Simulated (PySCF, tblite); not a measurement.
# C6H7BF2: geometry, infrared bands and NMR shifts

Aim: predict the infrared bands and NMR shifts of C6H7BF2 (`C/C=C\CC#CB(F)F`).

Programs: tblite 0.8.0 and PySCF 2.14.0, with density-fitted response routines of our own. Each step states its level of theory. These are calculated values for one molecule in the gas phase, unless marked as measured. Atoms are numbered from 0 throughout.

## (1) The molecule as given

16 atoms, charge 0, multiplicity 1; geometry from: force field or distance geometry start.

Bonds of the start (Å): C0–C1 1.49, C1–C2 1.36, C2–C3 1.50, C3–C4 1.47, C4–C5 1.20, C5–B6 1.54, B6–F7 1.45, B6–F8 1.45, C0–H9 1.12, C0–H10 1.11, C0–H11 1.11, C1–H12 1.09, C2–H13 1.08, C3–H14 1.10, C3–H15 1.12.

## (2) Relaxing the molecule with GFN2-xTB

The job: settings as JSON, then the geometry in Å.

```
{"job": {"kind": "relax", "xc": "GFN2-xTB", "basis": "xTB"}, "charge": 0, "multiplicity": 1}
C     -2.853800     0.131400    -0.729800
C     -2.002000     0.941000     0.189600
C     -0.677000     0.695600     0.375600
C      0.046200    -0.392500    -0.360300
C      1.460100    -0.421700     0.042600
C      2.619000    -0.437400     0.350300
B      4.103300    -0.454000     0.754100
F      4.614900     0.527100     1.694900
F      4.979900    -1.494400     0.253600
H     -3.906400     0.520400    -0.692500
H     -2.488500     0.215000    -1.771600
H     -2.875400    -0.934600    -0.415800
H     -2.461700     1.749000     0.766900
H     -0.138400     1.334400     1.064700
H     -0.021700    -0.229400    -1.446200
H     -0.406200    -1.381900    -0.087400
```

Command:

```console
OMP_NUM_THREADS=1 python probes_run.py task.json out
```

One launch serves the whole session: the jobs run in the order shown.

Log:

```text
step      E/eV     max force
  0    -737.37862    3.606
  1    -737.71349    4.696
  2    -737.94263    2.901
  3    -738.05587    1.398
  4    -738.09192    0.569
  5    -738.10870    0.280
  6    -738.11288    0.201
  7    -738.11479    0.128
  8    -738.11555    0.069
  9    -738.11597    0.039
 10    -738.11618    0.031
 11    -738.11631    0.026
 12    -738.11644    0.029
 13    -738.11655    0.026
 14    -738.11664    0.020
 15    -738.11670    0.018
 16    -738.11675    0.016
 17    -738.11680    0.021
 18    -738.11686    0.022
 19    -738.11693    0.023
 20    -738.11700    0.025
 21    -738.11707    0.018
 22    -738.11712    0.015
 23    -738.11715    0.014
 24    -738.11717    0.012
 25    -738.11718    0.009
```

Along the way:

```tsv
step	energy from step 0 (eV)	largest force (eV/Å)
0	0.0000	3.6060
1	-0.3349	4.6964
2	-0.5640	2.9013
3	-0.6773	1.3980
4	-0.7133	0.5690
5	-0.7301	0.2797
6	-0.7343	0.2011
7	-0.7362	0.1283
8	-0.7369	0.0687
9	-0.7373	0.0391
10	-0.7376	0.0309
11	-0.7377	0.0260
12	-0.7378	0.0294
13	-0.7379	0.0260
14	-0.7380	0.0205
15	-0.7381	0.0185
16	-0.7381	0.0161
17	-0.7382	0.0206
18	-0.7382	0.0218
19	-0.7383	0.0231
20	-0.7384	0.0249
21	-0.7385	0.0182
22	-0.7385	0.0153
23	-0.7385	0.0144
24	-0.7386	0.0117
25	-0.7386	0.0087
```

Close pairs (by a distance rule), those that changed most:

```tsv
bond	before (Å)	after (Å)	change (Å)
B6–F7	1.452	1.320	-0.132
B6–F8	1.450	1.321	-0.129
C0–H9	1.123	1.086	-0.037
C1–C2	1.360	1.324	-0.036
C5–B6	1.538	1.506	-0.032
C3–C4	1.470	1.441	-0.030
C3–H15	1.122	1.096	-0.025
C0–H11	1.111	1.090	-0.021
```

The end geometry stands in the next job.

## (3) Infrared spectrum with GFN2-xTB

The job: settings as JSON, then the geometry in Å.

```
{"job": {"kind": "ir", "xc": "GFN2-xTB", "basis": "xTB"}, "charge": 0, "multiplicity": 1}
C     -2.851459     0.139242    -0.719000
C     -1.981594     0.934393     0.202704
C     -0.688728     0.709173     0.379037
C      0.059436    -0.384955    -0.336014
C      1.451968    -0.424980     0.031308
C      2.613032    -0.432962     0.363214
B      4.064997    -0.461429     0.763455
F      4.597504     0.417461     1.592623
F      4.912126    -1.369404     0.313484
H     -3.874312     0.503446    -0.700811
H     -2.482584     0.198759    -1.743477
H     -2.855255    -0.913157    -0.433312
H     -2.457650     1.736670     0.747466
H     -0.109624     1.316753     1.058133
H     -0.014368    -0.242597    -1.420516
H     -0.391088    -1.358422    -0.109704
```

Log:

```text
mode    cm-1     km/mol
  1      13.0      0.24
  2      16.8      0.92
  3      44.3      0.32
  4      54.1      0.18
  5     126.0      0.00
  6     136.4      0.05
  7     186.1      0.06
  8     323.6      3.56
  9     360.6     14.19
 10     390.2      0.23
 11     437.3      8.63
 12     464.8      1.87
 13     534.6    119.95
 14     562.0     19.20
 15     690.8      2.16
 16     692.5     24.85
 17     900.2      0.27
 18     912.8      0.17
 19     982.1     13.62
 20    1022.4     15.64
 21    1036.5      0.89
 22    1069.1    160.15
 23    1104.1     12.79
 24    1127.3      0.55
 25    1227.2     24.47
 26    1249.7    405.46
 27    1268.1     51.42
 28    1326.4    403.36
 29    1354.0     62.45
 30    1404.0      6.24
 31    1410.6      8.62
 32    1484.9      4.10
 33    1486.3      5.17
 34    1715.3      8.11
 35    2321.5    398.28
 36    2907.2     12.45
 37    2931.8     10.89
 38    2988.6     26.74
 39    3002.7     16.40
 40    3057.4     21.65
 41    3073.8     25.31
 42    3091.9     49.79
```

The strongest bands and the atoms that carry them (share of the mass-weighted mode):

```tsv
cm⁻¹	km/mol	atoms
535	120.0	B6 75 %, C5 17 %
1069	160.2	C3 21 %, H14 12 %, H15 12 %, C5 10 %
1250	405.5	B6 71 %, F8 14 %, F7 13 %
1268	51.4	H12 26 %, H15 21 %, H14 20 %, C3 12 %
1326	403.4	B6 38 %, H12 15 %
1354	62.5	H13 19 %, B6 15 %, C3 15 %, H12 12 %
2322	398.3	C4 52 %, C5 47 %
3092	49.8	H13 71 %, H12 20 %
```

## (4) NMR shieldings: PBE0/pcSseg-1

Same as in step 3 but for these lines:

```diff
@@ -1,2 +1,2 @@
-{"job": {"kind": "ir", "xc": "GFN2-xTB", "basis": "xTB"}, "charge": 0, "multiplicity": 1}
+{"job": {"kind": "nmr", "xc": "PBE0", "basis": "pcSseg-1"}, "charge": 0, "multiplicity": 1}
 C     -2.851459     0.139242    -0.719000
```

With the program's defaults for keys left out, this is: GIAO PBE0/pcSseg-1 NMR shielding, non-relativistic, gas phase.

Log:

```text
coarse grid: 14120 points
cycle   1  E = -456.7265414961  dE =  1.170e+00  |g| = 7.043e-01  |ddm| = 4.384e+00
cycle   2  E = -456.6829840188  dE =  4.356e-02  |g| = 9.162e-01  |ddm| = 1.034e+00
cycle   3  E = -456.8180795249  dE = -1.351e-01  |g| = 1.137e-01  |ddm| = 5.241e-01
cycle   4  E = -456.8203290693  dE = -2.250e-03  |g| = 6.331e-02  |ddm| = 1.465e-01
cycle   5  E = -456.8212419434  dE = -9.129e-04  |g| = 2.303e-02  |ddm| = 5.801e-02
cycle   6  E = -456.8213591447  dE = -1.172e-04  |g| = 2.865e-03  |ddm| = 1.851e-02
cycle   7  E = -456.8213604189  dE = -1.274e-06  |g| = 1.580e-03  |ddm| = 3.407e-03
final grid: 139272 points
cycle   8  E = -456.8844722051  dE = -7.356e-05  |g| = 7.447e-03  |ddm| = 7.537e-02
cycle   9  E = -456.8844698743  dE =  2.331e-06  |g| = 8.101e-03  |ddm| = 1.608e-02
cycle  10  E = -456.8844853269  dE = -1.545e-05  |g| = 1.521e-03  |ddm| = 7.580e-03
cycle  11  E = -456.8844858575  dE = -5.306e-07  |g| = 4.894e-04  |ddm| = 1.579e-03
cycle  12  E = -456.8844859051  dE = -4.761e-08  |g| = 2.175e-04  |ddm| = 5.155e-04
cycle  13  E = -456.8844859161  dE = -1.095e-08  |g| = 5.961e-05  |ddm| = 2.019e-04
cycle  14  E = -456.8844859169  dE = -8.853e-10  |g| = 1.333e-05  |ddm| = 6.129e-05
converged SCF energy = -456.8844859169

GIAO shielding tensors (ppm)
atom      isotropic    diamagn.    paramagn.     s11        s22        s33       span
  0 C      172.340     248.805     -76.465    157.387    174.150    185.482     28.095
  1 C       50.954     255.332    -204.379    -67.035     58.468    161.428    228.464
  2 C       50.901     258.218    -207.317    -60.866     77.195    136.375    197.240
  3 C      165.931     255.341     -89.410    158.786    162.547    176.460     17.675
  4 C       69.947     261.418    -191.471    -30.205    -20.167    260.213    290.418
  5 C      106.612     260.868    -154.256     23.646     30.662    265.529    241.883
  6 B       84.508     196.202    -111.694     74.046     86.750     92.728     18.682
  7 F      244.039     467.787    -223.748     64.180    300.486    367.451    303.271
  8 F      244.946     464.948    -220.002     65.374    302.368    367.095    301.721
  9 H       29.941      27.086       2.856     25.739     27.916     36.169     10.430
 10 H       30.164      29.704       0.460     25.918     29.176     35.398      9.480
 11 H       30.161      29.747       0.414     25.913     29.179     35.392      9.479
 12 H       25.587      31.589      -6.003     23.076     25.245     28.440      5.364
 13 H       25.818      33.434      -7.616     23.143     24.581     29.730      6.587
 14 H       28.626      30.626      -2.000     23.205     29.481     33.192      9.987
 15 H       28.615      30.745      -2.130     23.163     29.514     33.167     10.005
```

It took 50 s on 1 thread of Arm Neoverse N1, shared host; peak memory 0.83 GiB.

Shifts follow as δ = σ(reference) − σ, with reference shieldings (ppm) from runs at the same level and on the same kind of geometry: ¹H TMS 31.72, ¹³C TMS 186.9, ¹⁹F CFCl3 170.9, ¹¹B BF3·OEt2 100.1. The references are single molecules in the gas phase, so shifts against H2O, NH3, PH3, H3PO4 or CFCl3 are not on the usual liquid scales and can be off by tens of ppm. Atoms listed in one row are averaged.

```tsv
atoms	environment	σ (ppm)	δ (ppm)	δ scaled to CDCl3
C2	alkene CH	50.9	136.0	130.8
C1	alkene CH	51.0	136.0	130.8
C4	alkyne carbon	69.9	117.0	112.3
C5	alkyne carbon	106.6	80.3	76.5
C3	allylic sp3 CH2	165.9	21.0	18.6
C0	allylic methyl carbon	172.3	14.6	12.3
H12	hydrogen on an alkene CH	25.59	6.13	5.88
H13	hydrogen on an alkene CH	25.82	5.90	5.67
H14, H15	hydrogen on an allylic sp3 CH2	28.62	3.10	3.02
H9, H10, H11	hydrogen on an allylic methyl carbon	30.09	1.63	1.64
B6	boron bonded to C, 2 F	84.5	15.6	–
F7, F8	fluorine bonded to B	244.5	-73.5	–
```

The scaled column applies a straight-line fit of computed shieldings to shifts measured in CDCl3, and one for carbons that bear F (root-mean-square error 0.16 ppm for H, 1.9 ppm for C).

Charges from the same density, by scheme (e):

```tsv
atoms	Mulliken	IAO	Hirshfeld	ESP fit
C0	-0.24	-0.44	-0.11	-0.36
C1	-0.21	-0.14	-0.04	-0.07
C2	-0.19	-0.16	-0.05	-0.24
C3	-0.16	-0.29	-0.05	0.14
C4	0.02	0.05	0.01	-0.01
C5	-0.29	-0.25	-0.16	-0.48
B6	0.65	0.72	0.31	0.92
F7, F8	-0.29	-0.31	-0.14	-0.33
```

Mayer bond orders: C0–C1 1.07, C1–C2 1.96, C2–C3 1.01, C3–C4 1.18, C4–C5 2.48, C5–B6 1.08, B6–F7 1.14, B6–F8 1.13.

## (5) Results

| quantity | value |
| --- | --- |
| strongest single infrared mode (GFN2-xTB) | 1250 cm⁻¹, 405 km/mol |
| zero-point energy (GFN2-xTB) | 72.2 kcal/mol |
| ¹³C shifts against TMS (PBE0/pcSseg-1) | 136.0, 136.0, 117.0, 80.3, 21.0, 14.6 ppm |
| ¹H shifts against TMS (PBE0/pcSseg-1, means over atoms taken as alike) | 6.13, 5.90, 3.10, 1.63 ppm |
| ¹¹B shifts against BF3·OEt2 (PBE0/pcSseg-1) | 15.6 ppm |
| ¹⁹F shifts against CFCl3 (PBE0/pcSseg-1, means over atoms taken as alike) | -73.5 ppm |

What this shows: Relaxing lowered the energy by 0.739 eV in 25 steps; the close pair that moved most is B6–F7, from 1.452 to 1.320 Å. No mode is imaginary among the 42: a minimum at this level. The strongest single mode, at 1250 cm⁻¹, moves mainly B6. Unscaled tight-binding wavenumbers are off by several per cent, some by more. Its intensities can rank the bands wrongly.
